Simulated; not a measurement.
# EuMg2Sb2: the cost of one run

Computed with an electronic-structure code (DFT PBE+U (U_eff = 6 eV on Eu 4f), scalar-relativistic, plane waves, PAW, unless a step's input says otherwise).

These runs use a low cutoff (300 eV) and a coarse mesh on purpose, to show what cheap settings give: their numbers aren't properties of the material.

**1. The starting structure**

It takes space group P-3m1 (No. 164, trigonal). Conventional cell: a = 4.695 Å, b = 4.695 Å, c = 7.724 Å, α = 90.00°, β = 90.00°, γ = 120.00°. Around Eu (site symmetry -3m) lie 6 Sb at 3.34 Å. Mg (site symmetry 3m) is surrounded by 4 Sb at 2.86 to 2.92 Å. Around Sb (site symmetry 3m) lie 4 Mg at 2.86 to 2.92 Å.

As a file:

```
CELL_PARAMETERS angstrom
4.69500 0.00000 0.00000
-2.34750 4.06599 0.00000
0.00000 0.00000 7.72400
ATOMIC_POSITIONS crystal
Eu 0.00000 0.00000 0.00000
Mg 0.33333 0.66667 0.63080
Mg 0.66667 0.33333 0.36920
Sb 0.66667 0.33333 0.74710
Sb 0.33333 0.66667 0.25290
```

The moments start at Eu 7.00 μB.

**2. First run, at the start cell**

input.yaml reads:

```yaml
crystal:
  lattice:
    - [4.695, 0.0, 0.0]
    - [-2.3475, 4.0659892708, 0.0]
    - [0.0, 0.0, 7.724]
  atoms:
    - { symbol: Eu, position: [0.0, 0.0, 0.0], spin: 7.0 }
    - { symbol: Mg, position: [0.3333333333, 0.6666666667, 0.6308] }
    - { symbol: Mg, position: [0.6666666667, 0.3333333333, 0.3692] }
    - { symbol: Sb, position: [0.6666666667, 0.3333333333, 0.7471] }
    - { symbol: Sb, position: [0.3333333333, 0.6666666667, 0.2529] }
basis:
  ecutwfc: 300
  ecutrho_ratio: 4
kpoints:
  mp_grid: { grid: [4, 4, 2] }
hamiltonian:
  xc: pbe
  hubbard: { sites: [{ species: Eu, l: f, u_eff: 6.0 }] }
scf:
  occupations: { method: gaussian, width: 0.05 }
output:
  forces: true
  stress: true
  eigenvalues: true
  populations: true
  hubbard: { sites: [{ species: Eu, l: f }] }
magnetization:
  spin_polarized: true
```

The run is started by

```
$ dft run input.yaml --threads 4 --pin off --max-ram 10240MiB --backend cpu --events-out ev --progress --plain --runs-dir out
```

**Question.** How long does this run take on 4 threads of Intel Xeon Platinum 8259CL at 2.50GHz (Skylake/Cascade Lake), shared host, and how much memory does it need?

About 6.9 s, with a peak of 0.52 GiB.
